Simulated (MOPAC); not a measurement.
**PM7 run of GeHClF2 (SMILES [F][GeH]([F])[Cl])**

What is the vertical ionisation energy of GeHClF2 at PM7? 

The results are computed with MOPAC 23.2.5.

5 further runs of the same task are left out: 5 set aside as unsound or not needed.

## (1) The molecule

GeHClF2 has 5 atoms, charge 0, and is taken as a singlet. SMILES: `[F][GeH]([F])[Cl]`. The shape was relaxed beforehand at PM7.

Bond lengths: F1–Ge2 1.424 Å, Ge2–F3 1.424 Å, Ge2–Cl4 2.160 Å, Ge2–H5 1.521 Å. Angles: F1–Ge2–F3 108.4°, F1–Ge2–Cl4 104.1°, F3–Ge2–Cl4 104.1°, F1–Ge2–H5 115.2°, F3–Ge2–H5 115.3°, Cl4–Ge2–H5 108.6°.

## (2) Vibrational wavenumbers at PM7

File job.mop:

```
THERMO(200,600,200) FORCE PM7 AUX(PRECISION=6) THREADS=1
ClF2GeH charge 0

F      1.315323 1     0.612590 1    -0.231587 1
Ge     0.042593 1     0.087858 1     0.131960 1
F     -0.944133 1     1.080591 1    -0.129120 1
Cl    -0.340974 1    -1.435519 1    -1.350268 1
H     -0.026158 1    -0.550377 1     1.511397 1
```

Started as:

```sh
$ mopac job.mop
```

job.out (excerpt; [...] marks lines left out):

```text
MOPAC v23.2.5
PM7 CALCULATION RESULTS
[...]
           Empirical Formula: H F2 Ge Cl  =     5 atoms
      MOLECULAR POINT GROUP   :   Cs
[...]
 DIPOLE           X         Y         Z       TOTAL
 POINT-CHG.     1.867    -2.591    -3.231     4.543
 HYBRID        -0.537     0.745     0.212     0.942
 SUM            1.330    -1.846    -3.019     3.780
          GRADIENT NORM =   0.04630
[...]
          ZERO POINT ENERGY       7.869 KCAL/MOL
[...]
 FREQUENCY           170.03         Ge2 -- F 3         +29.2% ( 74.7%)      3.9%
[...]
 FREQUENCY           203.78         F 1 -- Ge2         +33.8% ( 77.1%)      0.0%
[...]
 FREQUENCY           587.85         Ge2 -- F 3         +37.7% ( 71.0%)     89.2%
[...]
 FREQUENCY           617.77         Ge2 -- H 5         +72.6% ( 79.6%)      3.9%
[...]
 FREQUENCY           663.72         Ge2 -- H 5         +87.8% ( 86.9%)      0.0%
[...]
 FREQUENCY          2076.94         Ge2 -- H 5        +100.0% ( 99.8%)    100.0%
[...]
   TEMP. (K)   PARTITION FUNCTION   H.O.F.    ENTHALPY  HEAT CAPACITY ENTROPY
                                   KCAL/MOL   CAL/MOLE    CAL/K/MOL  CAL/K/MOL
 298.00  VIB.     0.6195D+01                  1643.1006    11.0710     9.1379
         ROT.     0.1110D+06                   888.2803     2.9808    26.0659
         INT.     0.6874D+06                  2531.3809    14.0518    35.2038
         TRA.     0.1724D+28                  1480.4672     4.9680    40.8651
         TOT.                     -157.102    4011.8480    19.0198    76.0689
 200.00  VIB.     0.2533D+01                   692.4856     8.0633     5.3096
         ROT.     0.6101D+05                   596.1613     2.9808    24.8772
[...]
           FORCE CONSTANT IN CARTESIAN COORDINATES (Millidynes/A)
    ATOM   CHEMICAL       X               Y               Z
   NUMBER   SYMBOL  FORCE CONSTANT  FORCE CONSTANT  FORCE CONSTANT
      1       F        3.213996        0.297504        0.295599
      2      Ge        3.908432        3.647220        2.955200
      3       F        0.605560        2.905924        0.295613
      4      Cl        0.261190        0.379484        2.022732
      5       H        0.668348        1.063154        1.248599
[...]
 * JOB ENDED NORMALLY *
[...]
```

It took 0.08 s on 1 thread of Arm Neoverse V2, shared host.

## (3) The doublet cation: the energy at PM7

File job.mop:

```
PM7 1SCF CHARGE=1 UHF DISP THREADS=1 AUX(PRECISION=6)
ClF2GeH, PM7

F      1.315323 +1     0.612590 +1    -0.231587 +1
Ge     0.042593 +1     0.087858 +1     0.131960 +1
F     -0.944133 +1     1.080591 +1    -0.129120 +1
Cl    -0.340974 +1    -1.435519 +1    -1.350268 +1
H     -0.026158 +1    -0.550377 +1     1.511397 +1
```

Started as:

```sh
$ mopac job.mop
```

job.out (excerpt; [...] marks lines left out):

```text
MOPAC v23.2.5
PM7 CALCULATION RESULTS
[...]
           Empirical Formula: H F2 Ge Cl  =     5 atoms
      MOLECULAR POINT GROUP   :   Cs
[...]
     SCF FIELD WAS ACHIEVED
[...]
                              SUM =         85.52779 KCAL/MOL = FINAL HEAT OF FORMATION
          TOTAL ENERGY            =      -1291.61715 EV
          ELECTRONIC ENERGY       =      -2640.49130 EV
          CORE-CORE REPULSION     =       1348.87415 EV
          COSMO AREA              =        103.62 SQUARE ANGSTROMS
          COSMO VOLUME            =         91.28 CUBIC ANGSTROMS
          IONIZATION POTENTIAL    =         16.990677 EV
          ALPHA SOMO LUMO (EV)    =        -16.991 -7.475
          BETA  SOMO LUMO (EV)    =        -17.022-10.160
          NO. OF ALPHA ELECTRONS  =         13
          NO. OF BETA  ELECTRONS  =         12
          MOLECULAR WEIGHT        =        147.0477         POINT GROUP:  Cs
[...]
                             CARTESIAN COORDINATES
   1    F        1.315323000     0.612590000    -0.231587000
   2   Ge        0.042593000     0.087858000     0.131960000
   3    F       -0.944133000     1.080591000    -0.129120000
   4   Cl       -0.340974000    -1.435519000    -1.350268000
   5    H       -0.026158000    -0.550377000     1.511397000
           Empirical Formula: H F2 Ge Cl  =     5 atoms
      MOLECULAR POINT GROUP   :   Cs
[...]
              NET ATOMIC CHARGES AND DIPOLE CONTRIBUTIONS
  ATOM NO.   TYPE          CHARGE      No. of ELECS.   s-Pop       p-Pop       d-Pop
    1          F          -0.390883        7.3909     1.91903     5.47186
    2         Ge           1.188672        2.8113     1.13595     1.67537
    3          F          -0.390649        7.3906     1.91905     5.47160
    4         Cl           0.380419        6.6196     1.99300     4.61976     0.00682
    5          H           0.212441        0.7876     0.78756
 DIPOLE           X         Y         Z       TOTAL
 POINT-CHG.    -1.040    -5.439     1.930     5.865
 HYBRID         0.122     0.745    -0.690     1.022
 SUM           -0.918    -4.695     1.241     4.942
[...]
                    (S**2)  =    0.753238
[...]
 * JOB ENDED NORMALLY *
[...]
```

Run time: 0.04 s. Hardware: 1 thread of Arm Neoverse V2, shared host.

## (4) Results

At PM7:

| quantity | value |
| --- | --- |
| run 2, PM7: heat of formation | -157.1 kcal/mol |
| run 2, PM7: lowest harmonic wavenumber | 170 cm⁻¹ |
| run 2, PM7: highest harmonic wavenumber | 2077 cm⁻¹ |
| run 2, PM7: zero-point energy | 32.9 kJ/mol |
| doublet cation: total energy | -47.46605 Eh |
| doublet cation: HOMO energy (over α and β) | -16.99 eV |
| doublet cation: dispersion energy | -0.29 kJ/mol |
| doublet cation: heat of formation | 85.5 kcal/mol |
| doublet cation: ⟨S²⟩ | 0.753 |
| vertical ionisation energy (to the doublet cation) | 10.521 eV |

Removing an electron at fixed nuclei costs 10.52 eV (243 kcal/mol). All 9 modes (run 2, PM7) are real, so the shape is a minimum at this level.
